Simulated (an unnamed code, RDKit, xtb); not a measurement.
**Si2ClOF2: from the formula to a structure**

Only the formula Si2ClOF2 is given (odd number of electrons). Aim: find the structure of lowest free energy at 298.15 K, then its properties.

The funnel: GFN2-xTB relaxations, single points with a density functional, relaxations at B3LYP/6-31G*, harmonic vibrations, and a last energy at a higher level. All values are calculated.

5 further runs of the same task are left out: 1 that didn't finish, 4 set aside as unsound or not needed.

## 1. Candidates

All bonding patterns within simple valence rules are listed by program: one Lewis structure each, at most two rings and one unusual centre or charged pair. O–O, O–halogen and N–halogen bonds and N–N–N chains are not drawn. That gives 9 candidates.

| label | SMILES | spin |
| --- | --- | --- |
| c007 | [O][Si](F)(F)[Si]Cl | doublet |
| c189 | [O][Si@](F)(Cl)[Si]F | doublet |
| c456 | F[Si]O[Si](F)Cl | doublet |
| c515 | O=[Si][Si](F)(F)Cl | doublet |
| c628 | F[Si](F)O[Si]Cl | doublet |
| c689 | O=[Si](Cl)[Si](F)F | doublet |
| c894 | F[Si]1O[Si@]1(F)Cl | doublet |
| c920 | O=[Si](F)[Si](F)Cl | doublet |
| c944 | F[Si]1(F)O[Si]1Cl | doublet |

Candidates are built by distance geometry, with a force field where one applies, in up to four conformers (letters a to d). 16 starts with atoms placed at random are added, to find patterns that the rules miss.

## 2. Search with GFN2-xTB

All 40 starts are relaxed the same way. One of them, c894c (enumerated, embedded by distance geometry and MMFF94), in full:

Contents of start.xyz:

```xyz
6
c894c
Cl    -1.477314     0.583112    -1.251507
F     -2.545506     1.755434     2.369314
F      1.147574     0.573626     0.258474
O     -0.926147     2.206777     1.072922
Si    -1.255950     2.084583     2.173578
Si    -0.475693     0.722524     0.546052
```

The run is started by

```console
$ xtb start.xyz --gfn 2 --opt --uhf 1
```

Log (excerpt; [...] marks lines left out):

```text
* xtb version 6.7.1
[...]
          :  # basis functions                  42          :
[...]
          :  # electrons                        35          :
[...]
          :  Hamiltonian                  GFN2-xTB          :
[...]
          :  net charge                          0          :
          :  unpaired electrons                  1          :
[...]
   *** convergence criteria satisfied after 24 iterations ***
[...]
   *** GEOMETRY OPTIMIZATION CONVERGED AFTER 34 ITERATIONS ***
[...]
   *** convergence criteria satisfied after 3 iterations ***
[...]
         ::                     SUMMARY                     ::
         :::::::::::::::::::::::::::::::::::::::::::::::::::::
         :: total energy             -21.706316520583 Eh    ::
         :: gradient norm              0.000267868796 Eh/a0 ::
         :: HOMO-LUMO gap              1.882450822663 eV    ::
         ::.................................................::
         :: SCC energy               -21.762990031971 Eh    ::
         :: -> isotropic ES            0.058567391299 Eh    ::
         :: -> anisotropic ES         -0.005390292134 Eh    ::
         :: -> anisotropic XC         -0.009275129956 Eh    ::
         :: -> dispersion             -0.005397174372 Eh    ::
         :: repulsion energy           0.056673511388 Eh    ::
         :: add. restraining           0.000000000000 Eh    ::
         :: total charge               0.000000000000 e     ::
         :::::::::::::::::::::::::::::::::::::::::::::::::::::
[...]
        18        1.0000           -0.3340835              -9.0909 (HOMO)
        19                         -0.2649047              -7.2084 (LUMO)
[...]
     #   Z          covCN         q      C6AA      α(0)
     1  17 Cl       0.804    -0.196   105.200    15.690
     2   9 F        0.705    -0.269    11.981     4.087
     3   9 F        0.705    -0.251    11.783     4.053
     4   8 O        1.540    -0.387    20.679     6.135
     5  14 Si       1.520     0.539   182.685    28.817
     6  14 Si       2.325     0.563   174.349    28.571
[...]
     #   Z sym  total        # sym  WBO       # sym  WBO       # sym  WBO
 ---------------------------------------------------------------------------
     1  17 Cl   1.246 --     6 Si   1.111
     2   9 F    1.208 --     5 Si   1.163
     3   9 F    1.210 --     6 Si   1.098
     4   8 O    2.422 --     6 Si   1.161     5 Si   1.130
     5  14 Si   2.396 --     2 F    1.163     4 O    1.130
     6  14 Si   3.453 --     4 O    1.161     1 Cl   1.111     3 F    1.098
 ---------------------------------------------------------------------------
[...]
molecular dipole:
                 x           y           z       tot (Debye)
 q only:       -0.241       0.642       0.651
   full:       -0.249       0.317       0.194       1.138
molecular quadrupole (traceless):
[...]
          | TOTAL ENERGY              -21.706316520583 Eh   |
          | GRADIENT NORM               0.000267868796 Eh/α |
          | HOMO-LUMO GAP               1.882450822663 eV   |
           -------------------------------------------------
[...]
```

## 3. What the search left

40 of the 40 relaxations converged; 14 ended on a minimum already found. 26 distinct structures remain, the lowest 22 here:

| label | start | SMILES after | spin | energy (kcal/mol) | note |
| --- | --- | --- | --- | --- | --- |
| c689a | drawn | O=[Si](Cl)[Si](F)F | doublet | 0.0 |  |
| c537 | random and drawn | O=[Si][Si](F)(F)Cl | doublet | 0.1 |  |
| c920a | drawn and random | O=[Si](F)[Si](F)Cl | doublet | 0.3 |  |
| c456a | drawn | F[Si]O[Si](F)Cl | doublet | 3.3 |  |
| c740 | random | F[Si]O[Si](F)Cl | doublet | 3.3 |  |
| c456d | drawn | F[Si]O[Si](F)Cl | doublet | 3.3 |  |
| c051 | random | F[Si]O[Si](F)Cl | doublet | 3.3 |  |
| c456c | drawn | F[Si]O[Si](F)Cl | doublet | 3.3 |  |
| c456b | drawn | F[Si]O[Si](F)Cl | doublet | 3.3 |  |
| c894c | drawn | F[Si]O[Si](F)Cl | doublet | 3.3 | bonds changed |
| c986 | random | F[Si]O[Si](F)Cl | doublet | 3.4 |  |
| c352 | random | F[Si](F)O[Si]Cl | doublet | 4.9 |  |
| c628b | drawn and random | F[Si](F)O[Si]Cl | doublet | 5.0 |  |
| c628c | drawn | F[Si](F)O[Si]Cl | doublet | 5.2 |  |
| c007a | drawn | [O][Si]([F])([F])[Si][Cl] ‡ | doublet | 12.5 |  |
| c878 | random | [O][Si]([F])([F])[Si][Cl] ‡ | doublet | 12.6 |  |
| c894a | drawn | F[Si]1O[Si@]1(F)Cl | doublet | 16.4 |  |
| c944b | drawn | F[Si]1(F)O[Si]1Cl | doublet | 17.3 |  |
| c894b | drawn | F[Si]1O[Si@]1(F)Cl | doublet | 17.7 |  |
| c346 | random | F[Si]1(F)O[Si]1Cl | doublet | 17.7 |  |
| c034 | random | F[Si]1O[Si@]1(F)Cl | doublet | 17.8 |  |
| c189b | drawn | [O][Si]([F])([Cl])[Si][F] ‡ | doublet | 18.0 |  |

‡ marks the bonded skeleton alone, with all bonds drawn single: no Lewis structure was assigned that passes a check against the bond lengths.

GFN2-xTB has no spin polarisation, so it can't rank spin states and is rough for open shells.

## 4. Second filter: single points

A choice of the minima (the low ones first, few conformers of a pattern, up to a cap) and the lowest that fell apart get a single point at r2SCAN-D4/def2-SVP on the tight-binding geometry, and one at HF/STO-3G for comparison. Within 30 kcal/mol but not screened, among others: c456d, c051, c456c, c456b, c894c, c986, c628c, c034. The first, c689a:

Contents of input.yaml:

```yaml
crystal:
  periodic: [false, false, false]
  atoms:
    - {symbol: Cl, position_ang: [-1.153141, 3.127885, 2.809653]}
    - {symbol: F, position_ang: [-0.364366, -0.055092, -0.820670]}
    - {symbol: F, position_ang: [0.575977, 2.136019, -0.604222]}
    - {symbol: O, position_ang: [-2.748202, 0.589384, 2.035743]}
    - {symbol: Si, position_ang: [-1.583479, 1.494772, 1.729666]}
    - {symbol: Si, position_ang: [0.121589, 0.923240, 0.359168]}
basis:
  gaussian:
    orbitals: def2-SVP
magnetization:
  spin_polarized: true
  initial_magnetization: 1
hamiltonian:
  xc: {name: r2SCAN}
  dispersion: d4
scf:
  lower_state_search: off
output:
  orbitals: {seedname: orbitals}
```

The run is started by

```console
$ dft run input.yaml --threads 2 --pin off --max-ram 4350MiB --events-out events.jsonl --progress --plain --runs-dir runs
```

Log (excerpt; [...] marks lines left out):

```text
Warning: RAYON_NUM_THREADS=2 ignored (pool sized by the plan → 2); use --threads N
Functional definition: r2SCAN
  name "r2SCAN"
[...]
1026 factors; their error is unknown
[...]
mean field -35741.27982384 eV, -1313.4678072166 hartree, gradient 6.6e-6 eV, S^2 0.759349; 0 other end points of the search recorded, 0 dependent functions left out
reference -35741.27983307 eV, -1313.4678075559 hartree; 36, 35 occupied and 60, 61 virtual orbitals, 1026 factors
Total energy: -35741.32876332 eV, -1313.4696057093 hartree
Checks for a lower state left out: stability, starts, cluster_reference, orbital_swaps, neighbouring_geometries, increment
```

Run time: 2.5 s. Hardware: 2 threads of Intel Xeon Platinum 8488C (Sapphire Rapids), shared host.

Relative energies in kcal/mol, each column from its lowest structure that stays in one piece:

| label | SMILES | spin | GFN2-xTB | HF/STO-3G | r2SCAN-D4/def2-SVP |
| --- | --- | --- | --- | --- | --- |
| c456a | F[Si]O[Si](F)Cl | doublet | 3.3 | 0.3 | 0.0 |
| c740 | F[Si]O[Si](F)Cl | doublet | 3.3 | 1.3 | 0.6 |
| c628b | F[Si](F)O[Si]Cl | doublet | 5.0 | 0.0 | 1.7 |
| c352 | F[Si](F)O[Si]Cl | doublet | 4.9 | 0.9 | 2.1 |
| c944b | F[Si]1(F)O[Si]1Cl | doublet | 17.3 | 34.5 | 9.8 |
| c894b | F[Si]1O[Si@]1(F)Cl | doublet | 17.7 | 28.3 | 9.9 |
| c894a | F[Si]1O[Si@]1(F)Cl | doublet | 16.4 | 31.1 | 12.3 |
| c346 | F[Si]1(F)O[Si]1Cl | doublet | 17.7 | 34.6 | 12.8 |
| c537 | O=[Si][Si](F)(F)Cl | doublet | 0.1 | 44.5 | 30.6 |
| c920a | O=[Si](F)[Si](F)Cl | doublet | 0.3 | 61.2 | 38.3 |
| c689a | O=[Si](Cl)[Si](F)F | doublet | 0.0 | 51.9 | 38.4 |
| c672 | [F][Si]([F])[Cl].[O][Si] ‡ | doublet | 33.0 | 64.6 | 43.8 |
| c007a | [O][Si]([F])([F])[Si][Cl] ‡ | doublet | 12.5 | 71.2 | 46.7 |
| c878 | [O][Si]([F])([F])[Si][Cl] ‡ | doublet | 12.6 | 70.7 | 47.5 |
| c189b | [O][Si]([F])([Cl])[Si][F] ‡ | doublet | 18.0 | 60.9 | 48.4 |
| c189a | [O][Si]([F])([Cl])[Si][F] ‡ | doublet | 18.0 | 61.0 | 48.6 |

‡ marks the bonded skeleton alone, with all bonds drawn single: no Lewis structure was assigned that passes a check against the bond lengths.

Measured from c456a, GFN2-xTB misplaces c689a by 42 kcal/mol against r2SCAN-D4/def2-SVP, so minima dropped on its energies alone could hide the lowest isomer.

## 5. Refinement at B3LYP/6-31G*

6 candidates are relaxed at B3LYP/6-31G* (chosen among the lowest in one piece). The first, c456a:

Contents of input.yaml:

```yaml
crystal:
  periodic: [false, false, false]
  atoms:
    - {symbol: Cl, position_ang: [-2.243107, -2.148457, -2.621771]}
    - {symbol: F, position_ang: [0.546725, -0.614075, 1.633658]}
    - {symbol: F, position_ang: [-0.808112, 0.369567, -2.189103]}
    - {symbol: O, position_ang: [-1.114727, -1.029199, -0.111941]}
    - {symbol: Si, position_ang: [-1.071103, -0.617902, 1.455120]}
    - {symbol: Si, position_ang: [-0.762401, -1.165570, -1.679162]}
basis:
  gaussian: {orbitals: 6-31G_st_-spherical.json}
magnetization: {spin_polarized: true, initial_magnetization: 1}
hamiltonian: {xc: {name: B3LYP}}
relax: {f_tol: 0.003}
```

The basis set 6-31G* is read from a file made from the Basis Set Exchange's data (not shown).

The run is started by

```console
$ dft run input.yaml --threads 2 --pin off --max-ram 4350MiB --events-out events.jsonl --progress --plain --runs-dir runs
```

Log (excerpt; [...] marks lines left out):

```text
Warning: RAYON_NUM_THREADS=2 ignored (pool sized by the plan → 2); use --threads N
[...]
Functional definition: B3LYP
  name "B3LYP"
[...]
946 factors; integrals over basis functions are off by at most 4.4e-4 eV
[...]
mean field -35762.64252668 eV, -1314.2528720656 hartree, gradient 3.2e-5 eV, S^2 0.751437; 0 other end points of the search recorded, 0 dependent functions left out
[...]
reference -35762.64277047 eV, -1314.2528810248 hartree; 36, 35 occupied and 60, 61 virtual orbitals, 946 factors
relax step   1: F+E_penalty+E_count = -35762.64252668 eV  Δ(F+E_penalty+E_count) = +0.000e0 eV  max|allowed force component| = 1.141e0 eV/Å  Δτ_max = 0.0000 Å  (33 SCF iters, accepted)
[...]
relax step   9: F+E_penalty+E_count = -35762.78748238 eV  Δ(F+E_penalty+E_count) = -8.668e-4 eV  max|allowed force component| = 3.026e-2 eV/Å  Δτ_max = 0.0482 Å  (34 SCF iters, accepted)
[...]
946 factors; integrals over basis functions are off by at most 4.3e-4 eV
[...]
mean field -35762.78922296 eV, -1314.2582630545 hartree, gradient 2.7e-5 eV, S^2 0.751634; 1 other end points of the search recorded, 0 dependent functions left out
[...]
reference -35762.78947058 eV, -1314.2582721544 hartree; 36, 35 occupied and 60, 61 virtual orbitals, 946 factors
Total energy: -35762.78947058 eV, -1314.2582721544 hartree
Atom 0 at    -2.381638    -2.044308    -2.698639 Å, force     0.001229     0.000785    -0.001294 eV/Å
Atom 1 at     0.647766    -0.532125     1.454912 Å, force    -0.001039    -0.000027     0.000037 eV/Å
Atom 2 at    -0.562986     0.282486    -2.190494 Å, force    -0.000337     0.000718    -0.000946 eV/Å
Atom 3 at    -1.351309    -1.026943    -0.035229 Å, force     0.002791     0.001269     0.002304 eV/Å
Atom 4 at    -0.966644    -0.694960     1.556432 Å, force     0.000246    -0.000417    -0.001636 eV/Å
Atom 5 at    -0.837916    -1.189785    -1.600181 Å, force    -0.002891    -0.002328     0.001535 eV/Å
Dipole moment:     0.084923    -0.079320     0.276153 e Å
```

It took 2.4 min on 2 threads of Intel Xeon Platinum 8488C (Sapphire Rapids), shared host.

Energy change by step (eV): 0.0000, -0.1043, -0.1324, -0.1378, -0.1405, -0.1419, -0.1434, -0.1441, -0.1450, -0.1456, -0.1456, -0.1396, -0.1453, -0.1461, -0.1459, -0.1463, -0.1463, -0.1463, -0.1464, -0.1464, -0.1464, -0.1464, -0.1464, -0.1465, -0.1465, -0.1465, -0.1465, -0.1466, -0.1467, -0.1467.

After the run. Bond lengths: F2–Si5 1.626 Å, O4–Si5 1.671 Å, Cl1–Si6 2.078 Å, F3–Si6 1.610 Å, O4–Si6 1.655 Å. Angles: F2–Si5–O4 100.9°, Si5–O4–Si6 148.1°, Cl1–Si6–F3 108.0°, Cl1–Si6–O4 108.0°, F3–Si6–O4 108.0°.

## 6. The relaxed candidates

| label | spin | r2SCAN-D4/def2-SVP (kcal/mol) | B3LYP/6-31G*, relaxed (kcal/mol) | time | note |
| --- | --- | --- | --- | --- | --- |
| c740 | doublet | 0.6 | 0.0 | 81 s |  |
| c456a | doublet | 0.0 | 0.1 | 2.4 min |  |
| c894b | doublet | 9.9 | 0.5 | 2.8 min | rearranged to F[Si]O[Si](F)Cl |
| c352 | doublet | 2.1 | 1.4 | 2.5 min | same minimum as c628b |
| c628b | doublet | 1.7 | 1.4 | 1.9 min |  |
| c944b | doublet | 9.8 | 11.1 | 41 s |  |

c740: Bond lengths: F2–Si5 1.625 Å, O4–Si5 1.671 Å, Cl1–Si6 2.081 Å, F3–Si6 1.609 Å, O4–Si6 1.654 Å. Angles: F2–Si5–O4 101.0°, Si5–O4–Si6 149.1°, Cl1–Si6–F3 107.9°, Cl1–Si6–O4 109.0°, F3–Si6–O4 107.1°.

c456a: Bond lengths: F2–Si5 1.626 Å, O4–Si5 1.671 Å, Cl1–Si6 2.078 Å, F3–Si6 1.610 Å, O4–Si6 1.655 Å. Angles: F2–Si5–O4 100.9°, Si5–O4–Si6 148.1°, Cl1–Si6–F3 108.0°, Cl1–Si6–O4 108.0°, F3–Si6–O4 108.0°.

c894b: Bond lengths: F2–Si5 1.623 Å, O4–Si5 1.677 Å, Cl1–Si6 2.081 Å, F3–Si6 1.610 Å, O4–Si6 1.653 Å. Angles: F2–Si5–O4 101.1°, Si5–O4–Si6 147.0°, Cl1–Si6–F3 108.3°, Cl1–Si6–O4 109.7°, F3–Si6–O4 108.9°.

c352: Bond lengths: Cl1–Si5 2.132 Å, O4–Si5 1.657 Å, F2–Si6 1.606 Å, F3–Si6 1.606 Å, O4–Si6 1.659 Å. Angles: Cl1–Si5–O4 101.9°, Si5–O4–Si6 155.8°, F2–Si6–F3 107.2°, F2–Si6–O4 107.4°, F3–Si6–O4 107.3°.

## 7. Vibrations and thermal terms

The lowest few in one piece go on as finalists (c944b drops out). Harmonic vibrations at B3LYP/6-31G* test each finalist and give the zero-point energy and the thermal terms. The first, c740:

Contents of input.yaml:

```yaml
crystal:
  periodic: [false, false, false]
  atoms:
    - {symbol: Cl, position_ang: [-1.517167, -0.956559, 1.096638]}
    - {symbol: F, position_ang: [0.610436, 2.388545, -0.553316]}
    - {symbol: F, position_ang: [0.160537, -2.490228, -0.855549]}
    - {symbol: O, position_ang: [1.068730, -0.097585, -0.275785]}
    - {symbol: Si, position_ang: [1.814535, 1.388813, -0.116629]}
    - {symbol: Si, position_ang: [-0.299620, -0.971697, -0.591259]}
basis:
  gaussian:
    orbitals: 6-31G_st_-spherical.json
magnetization:
  spin_polarized: true
  initial_magnetization: 1
hamiltonian:
  xc: {name: B3LYP}
scf:
  lower_state_search: off
phonons: {}
```

The basis set 6-31G* is read from a file made from the Basis Set Exchange's data (not shown).

The run is started by

```console
$ dft run input.yaml --threads 2 --pin off --max-ram 4350MiB --events-out events.jsonl --progress --plain --runs-dir runs
```

Log (excerpt; [...] marks lines left out):

```text
Warning: RAYON_NUM_THREADS=2 ignored (pool sized by the plan → 2); use --threads N
Functional definition: B3LYP
  name "B3LYP"
[...]
946 factors; integrals over basis functions are off by at most 2.6e-4 eV
[...]
mean field -35762.79398820 eV, -1314.2584381740 hartree, gradient 3.8e-6 eV, S^2 0.751606; 0 other end points of the search recorded, 0 dependent functions left out
[...]
reference -35762.79423668 eV, -1314.2584473053 hartree; 36, 35 occupied and 60, 61 virtual orbitals, 946 factors
[...]
946 factors; integrals over basis functions are off by at most 2.6e-4 eV
mean field -35762.79397024 eV, -1314.2584375139 hartree, gradient 3.0e-6 eV, S^2 0.751602; 0 other end points of the search recorded, 0 dependent functions left out
[...]
reference -35762.79421866 eV, -1314.2584466431 hartree; 36, 35 occupied and 60, 61 virtual orbitals, 946 factors
[...]
reference -35762.79417753 eV, -1314.2584451316 hartree; 36, 35 occupied and 60, 61 virtual orbitals, 946 factors
Total energy: -35762.79423668 eV, -1314.2584473053 hartree
Atom 0 at    -1.517167    -0.956559     1.096638 Å, force     0.000637    -0.000111    -0.000570 eV/Å
Atom 1 at     0.610436     2.388545    -0.553316 Å, force    -0.000452     0.000320    -0.000449 eV/Å
Atom 2 at     0.160537    -2.490228    -0.855549 Å, force     0.000396    -0.000453    -0.000153 eV/Å
Atom 3 at     1.068730    -0.097585    -0.275785 Å, force    -0.000224    -0.000328     0.000128 eV/Å
Atom 4 at     1.814535     1.388813    -0.116629 Å, force     0.000298    -0.000649     0.000300 eV/Å
Atom 5 at    -0.299620    -0.971697    -0.591259 Å, force    -0.000654     0.001221     0.000744 eV/Å
Dipole moment:     0.194759     0.184548    -0.163730 e Å
Vibrations: 20.42 46.87 85.02 209.14 236.28 294.72 380.81 516.71 632.34 862.54 908.96 1017.59 cm⁻¹, zero-point energy 0.323066 eV
Checks for a lower state left out: stability, starts, cluster_reference, orbital_swaps, neighbouring_geometries, increment
```

Wall time 87 s (2 threads of Intel Xeon Platinum 8488C (Sapphire Rapids), shared host).

## 8. Zero-point energy and free-energy terms

At 298.15 K and 1 atm, ideal gas, rigid rotor and harmonic oscillator:

| label | SMILES | spin | point group | lowest mode (cm⁻¹) | zero-point (kcal/mol) | G − E (kcal/mol) |
| --- | --- | --- | --- | --- | --- | --- |
| c740 | F[Si]O[Si](F)Cl | doublet | C1 | 20 | 7.5 | -15.7 |
| c456a | F[Si]O[Si](F)Cl | doublet | C1 | 16 | 7.4 | -16.0 |
| c894b | F[Si]O[Si](F)Cl | doublet | C1 | 24 | 7.5 | -15.6 |
| c628b | F[Si](F)O[Si]Cl | doublet | Cs | 6 | 7.5 | -16.0 |

Chiral structures get −RT ln 2 for their mirror image.

## 9. Energies at the top level

Single points at CCSD(T)/def2-SVP on the refined geometries decide the order.

c740, CCSD(T)/def2-SVP:

Contents of input.yaml:

```yaml
basis:
  gaussian: {orbitals: def2-SVP}
crystal:
  periodic: [false, false, false]
  atoms:
    - {symbol: Cl, position_ang: [-1.517167, -0.956559, 1.096638]}
    - {symbol: F, position_ang: [0.610436, 2.388545, -0.553316]}
    - {symbol: F, position_ang: [0.160537, -2.490228, -0.855549]}
    - {symbol: O, position_ang: [1.068730, -0.097585, -0.275785]}
    - {symbol: Si, position_ang: [1.814535, 1.388813, -0.116629]}
    - {symbol: Si, position_ang: [-0.299620, -0.971697, -0.591259]}
magnetization: {spin_polarized: true, initial_magnetization: 1}
correlation: {method: ccsd_t, frozen_orbitals: {F: 1, O: 1, Si: 5, Cl: 5}}
scf: {omitted_lower_state_checks: [cluster_reference]}
```

The run is started by

```console
$ dft run input.yaml --threads 2 --pin off --max-ram 4350MiB --events-out events.jsonl --progress --plain --runs-dir runs
```

Log (excerpt; [...] marks lines left out):

```text
Warning: RAYON_NUM_THREADS=2 ignored (pool sized by the plan → 2); use --threads N
Functional definition: HF
  name "HF"
[...]
874 factors; integrals over basis functions are off by at most 7.4e-4 eV
[...]
mean field -35667.38008438 eV, -1310.7520418826 hartree, gradient 2.8e-6 eV, S^2 0.756920; 2 other end points of the search recorded, 0 dependent functions left out
18 core orbitals not correlated: weight in the atoms' cores, before any rotation towards them, 1.000 or more for the frozen orbitals, at most 0.000 for the correlated occupied ones
reference -35667.38008438 eV, -1310.7520418826 hartree; 18, 17 occupied and 60, 61 virtual orbitals, 874 factors
second order -22.47033461 eV of doubles, -0.00000000 eV of singles
cycle   1  -22.58180451 eV  change   -1.1e-1 eV  update   1.2e-1
[...]
cycle  11  -23.27362991 eV  change    1.5e-5 eV  update   3.6e-5
perturbative correction -0.49498165 eV, -0.0181902403 hartree
Total energy: -35691.14869595 eV, -1311.6255222466 hartree
Checks for a lower state left out: cluster_reference
```

Wall time 23 s (2 threads of Intel Xeon Platinum 8488C (Sapphire Rapids), shared host); peak memory 0.7 GiB.

(Continued in part 2 of 2.)
